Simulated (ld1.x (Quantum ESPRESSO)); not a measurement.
# A TM potential for holmium, from input to tests

Do these settings give a usable potential? It is generated, then checked for transferability, scattering, ghosts and hardness.

Program: ld1.x (Quantum ESPRESSO) 7.5. Reference atom: PBE, scalar-relativistic, spherical and spin-unpolarised. All values are calculated.

## 1. Settings

Typed settings, in words:

```
element                        : holmium (Ho, Z = 67)
type                           : norm-conserving Troullier–Martins (Kleinman–Bylander form)
frozen core                    : [Kr] 4d10
valence charge                 : 21
reference configuration        : 4f11 5s2 5p6 5d0 6s2 6p0
partial waves                  : 5p (bound): rc 1.95 bohr; 5d (bound, empty): rc 2.15 bohr; 4f (bound): rc 1.35 bohr; 5s (bound): rc 1.50 bohr
occupied shells without a wave : 6s
local potential                : the s channel
core correction                : Bessel-smoothed model core inside 0.95 bohr
```

The outer shells as boxes (Hund's rule for the drawing; the calculation is spin-unpolarised):

```
[Kr] core
4d [↑↓][↑↓][↑↓][↑↓][↑↓]
4f [↑↓][↑↓][↑↓][↑↓][↑ ][↑ ][↑ ]
5s [↑↓]
5p [↑↓][↑↓][↑↓]
5d [  ][  ][  ][  ][  ]
6s [↑↓]
6p [  ][  ][  ]
```

The nodes and maxima of the atom's own shells, from an earlier all-electron run, set the scale for the radii.

All-electron outer shells of the reference configuration (PBE, scalar-relativistic, ld1.x):

| shell | level (eV) | outermost node (bohr) | outermost maximum (bohr) |
| --- | --- | --- | --- |
| 4p | -302.99 | 0.27 | 0.51 |
| 4d | -159.15 | 0.25 | 0.53 |
| 5s | -50.38 | 0.61 | 1.14 |
| 5p | -25.87 | 0.66 | 1.29 |
| 6s | -3.79 | 1.55 | 3.43 |
| 4f | -3.14 | – | 0.53 |
| 6p | -1.15 | 1.90 | 4.75 |
| 5d | -1.04 | 0.75 | 2.11 |

## 2. Generation

The input, Ho.in:

```
 &input
   title='Ho', zed=67., rel=1, dft='PBE', iswitch=3,
   config='[Xe] 4f11 5d0 6s2 6p0',
   nld=4, rlderiv=2.35, eminld=-6.0, emaxld=5.0, deld=0.02
 /
 &inputp
   pseudotype=2, tm=.true., lloc=0,
   nlcc=.true., new_core_ps=.true., rcore=0.95,
   file_pseudopw='Ho.UPF', file_wfcaegen='ae.wfc', file_wfcncgen='nc.wfc', file_beta='beta', file_chi='chi'
 /
4
5P  2  1   6.00   0.00  1.95  1.95  0.0
5D  3  2   0.00   0.00  2.15  2.15  0.0
4F  4  3  11.00   0.00  1.35  1.35  0.0
5S  1  0   2.00   0.00  1.50  1.50  0.0
 &test
   configts(1)='4f11 5s2 5p6 5d0 6s2 6p0'
 /
```

On the command line:

```sh
$ ld1.x < Ho.in > Ho.out
```

Output in Ho.out (without the banner and most projector matrices):

```text
     Program LD1 v.7.5
     --------------------------- All-electron run ----------------------------

     Ho
     scalar relativistic calculation

     atomic number is 67.00
     dft =PBE   lsd =0 sic =0 latt =0  beta=0.20 tr2=1.0E-14
     Exchange-correlation= PBE
                           (   1   4   3   4   0   0   0)
     mesh =1265 r(mesh) =  99.01857 a.u. xmin = -7.00 dx = 0.01250
     1 Ry =  13.60569312 eV, c = 137.03599908

     n l     nl                  e(Ry)          e(Ha)          e(eV)
     1 0     1S 1( 2.00)     -4079.2450     -2039.6225    -55500.9551
     2 0     2S 1( 2.00)      -682.3114      -341.1557     -9283.3201
     2 1     2P 1( 6.00)      -604.4129      -302.2064     -8223.4560
     3 0     3S 1( 2.00)      -152.3901       -76.1951     -2073.3734
     3 1     3P 1( 6.00)      -128.5900       -64.2950     -1749.5567
     4 0     4S 1( 2.00)       -30.0998       -15.0499      -409.5280
     4 1     4P 1( 6.00)       -22.2694       -11.1347      -302.9907
     3 2     3D 1(10.00)       -98.4148       -49.2074     -1339.0017
     5 0     5S 1( 2.00)        -3.7025        -1.8513       -50.3753
     5 1     5P 1( 6.00)        -1.9011        -0.9505       -25.8656
     4 2     4D 1(10.00)       -11.6975        -5.8488      -159.1532
     4 3     4F 1(11.00)        -0.2309        -0.1155        -3.1421
     5 2     5D 1( 0.00)        -0.0766        -0.0383        -1.0416
     6 0     6S 1( 2.00)        -0.2784        -0.1392        -3.7880
     6 1     6P 1( 0.00)        -0.0843        -0.0421        -1.1463

     final scf error:  9.4E-15 reached in  24 iterations

     Etot =  -25232.704068 Ry,  -12616.352034 Ha, -343308.428208 eV

     Ekin =   27292.082600 Ry,   13646.041300 Ha,  371327.700541 eV
     Encl =  -61840.447780 Ry,  -30920.223890 Ha, -841382.155079 eV
     Eh   =    9856.161961 Ry,    4928.080980 Ha,  134099.915006 eV
     Exc  =    -540.500848 Ry,    -270.250424 Ha,   -7353.888677 eV

     normalization and overlap integrals

     s(1S/1S) =  1.000000  <r> =   0.0207  <r2> =    0.0006  r(max) =   0.0132
     s(2S/2S) =  1.000000  <r> =   0.0881  <r2> =    0.0092  r(max) =   0.0749
     s(2P/2P) =  1.000000  <r> =   0.0781  <r2> =    0.0074  r(max) =   0.0605
     s(3S/3S) =  1.000000  <r> =   0.2298  <r2> =    0.0604  r(max) =   0.2113
     s(3P/3P) =  1.000000  <r> =   0.2289  <r2> =    0.0607  r(max) =   0.2086
     s(4S/4S) =  1.000000  <r> =   0.5188  <r2> =    0.3038  r(max) =   0.4821
     s(4P/4P) =  1.000000  <r> =   0.5501  <r2> =    0.3443  r(max) =   0.5068
     s(3D/3D) =  1.000000  <r> =   0.2079  <r2> =    0.0507  r(max) =   0.1687
     s(5S/5S) =  1.000000  <r> =   1.2768  <r2> =    1.8375  r(max) =   1.1420
     s(5P/5P) =  1.000000  <r> =   1.5214  <r2> =    2.6430  r(max) =   1.2941
     s(4D/4D) =  1.000000  <r> =   0.5964  <r2> =    0.4131  r(max) =   0.5261
     s(4F/4F) =  1.000001  <r> =   0.8561  <r2> =    1.0316  r(max) =   0.5261
     s(5D/5D) =  1.000000  <r> =   3.5967  <r2> =   16.9538  r(max) =   2.1071
     s(6S/6S) =  1.000000  <r> =   4.0657  <r2> =   18.8738  r(max) =   3.4308
     s(6P/6P) =  1.000000  <r> =   5.9222  <r2> =   40.6555  r(max) =   4.7484

     ------------------------ End of All-electron run ------------------------

     --------------------- Generating NC pseudopotential ---------------------

      Generating local pot.: lloc=0, matching radius rcloc =   1.5000

      Computing core charge for nlcc:

       r > 0.96 : true rho core
      Core charge pseudized with two Bessel functions
      Integrated core pseudo-charge :  19.77

      Wfc   5P  rcut= 1.955  Using Troullier-Martins method

      Wfc   5D  rcut= 2.160  Using Troullier-Martins method

      Wfc   4F  rcut= 1.344  Using Troullier-Martins method

     ------------------- End of pseudopotential generation -------------------

     [... the all-electron block is printed once more ...]


     Computing logarithmic derivative in   2.34334
     Computing logarithmic derivative in   2.34334
     Computing the partial wave expansion
       no projector for channel:   0
     R is outside the sphere for l=    1 j= 0.00
     R is outside the sphere for l=    2 j= 0.00
     R is outside the sphere for l=    3 j= 0.00

     ---------------------- Testing the pseudopotential ----------------------

     Ho
     scalar relativistic calculation

     atomic number is 67.00   valence charge is 21.00
     dft =PBE   lsd =0 sic =0 latt =0  beta=0.20 tr2=1.0E-14
     mesh =1265 r(mesh) =  99.01857 xmin = -7.00 dx = 0.01250

     n l     nl             e AE (Ry)        e PS (Ry)    De AE-PS (Ry)
     4 3     4F   1(11.00)       -0.23094       -0.23094       -0.00000
     1 0     5S   1( 2.00)       -3.70252       -3.70254        0.00002
     2 1     5P   1( 6.00)       -1.90109       -1.90109        0.00001
     3 2     5D   1( 0.00)       -0.07655       -0.07655       -0.00000
     2 0     6S   1( 2.00)       -0.27842       -0.28453        0.00611  !
     3 1     6P   1( 0.00)       -0.08425       -0.08496        0.00070

     eps = 2.5E-15  iter = 15

     Etot =  -25232.704068 Ry,  -12616.352034 Ha, -343308.428208 eV
     Etotps =  -387.841808 Ry,    -193.920904 Ha,   -5276.856625 eV

     Ekin =     350.973604 Ry,     175.486802 Ha,    4775.239153 eV
     Encl =    -649.935372 Ry,    -324.967686 Ha,   -8842.821223 eV
     Ehrt =     315.255549 Ry,     157.627774 Ha,    4289.270253 eV
     Ecxc =    -102.382829 Ry,     -51.191414 Ha,   -1392.989350 eV
     (Ecc =     -56.522759 Ry,     -28.261379 Ha,    -769.031310 eV)
     Epseu=    -301.752760 Ry,    -150.876380 Ha,   -4105.555458 eV

     ---------------------- End of pseudopotential test ----------------------
```

It took 2.9 s on 1 thread, shared host. This counts the later configuration tests of the new file too.

Partial waves on a coarse radial grid (AE all-electron, PS pseudo):

| r (bohr) | 5s AE | 5s PS | 5d AE | 5d PS |
| --- | --- | --- | --- | --- |
| 0.108 | 0.0763 | 0.0555 | 0.1225 | 0.0006 |
| 0.215 | 0.2571 | 0.1155 | 0.0462 | 0.0045 |
| 0.322 | -0.3497 | 0.1862 | -0.1217 | 0.0147 |
| 0.430 | -0.5491 | 0.2740 | -0.1985 | 0.0334 |
| 0.538 | -0.2947 | 0.3834 | -0.1748 | 0.0617 |
| 0.645 | 0.1202 | 0.5147 | -0.0952 | 0.0990 |
| 0.752 | 0.5062 | 0.6630 | 0.0049 | 0.1441 |
| 0.860 | 0.7909 | 0.8135 | 0.1062 | 0.1952 |
| 0.968 | 0.9613 | 0.9395 | 0.1978 | 0.2490 |
| 1.075 | 1.0355 | 1.0156 | 0.2756 | 0.3017 |
| 1.182 | 1.0399 | 1.0319 | 0.3399 | 0.3512 |
| 1.290 | 0.9966 | 0.9953 | 0.3921 | 0.3956 |
| 1.398 | 0.9242 | 0.9242 | 0.4328 | 0.4331 |
| 1.505 | 0.8375 | 0.8375 | 0.4636 | 0.4630 |
| 1.612 | 0.7455 | 0.7455 | 0.4863 | 0.4858 |
| 1.720 | 0.6536 | 0.6536 | 0.5026 | 0.5024 |
| 1.828 | 0.5667 | 0.5667 | 0.5135 | 0.5134 |
| 1.935 | 0.4877 | 0.4877 | 0.5199 | 0.5199 |
| 2.042 | 0.4168 | 0.4168 | 0.5230 | 0.5230 |
| 2.150 | 0.3535 | 0.3535 | 0.5233 | 0.5233 |
| 2.258 | 0.2984 | 0.2984 | 0.5215 | 0.5215 |
| 2.365 | 0.2512 | 0.2512 | 0.5181 | 0.5181 |
| 2.472 | 0.2108 | 0.2108 | 0.5134 | 0.5134 |
| 2.580 | 0.1761 | 0.1761 | 0.5078 | 0.5078 |
| 2.688 | 0.1468 | 0.1468 | 0.5014 | 0.5014 |
| 2.795 | 0.1223 | 0.1223 | 0.4945 | 0.4945 |

(Part 1 of 2 ends here.)
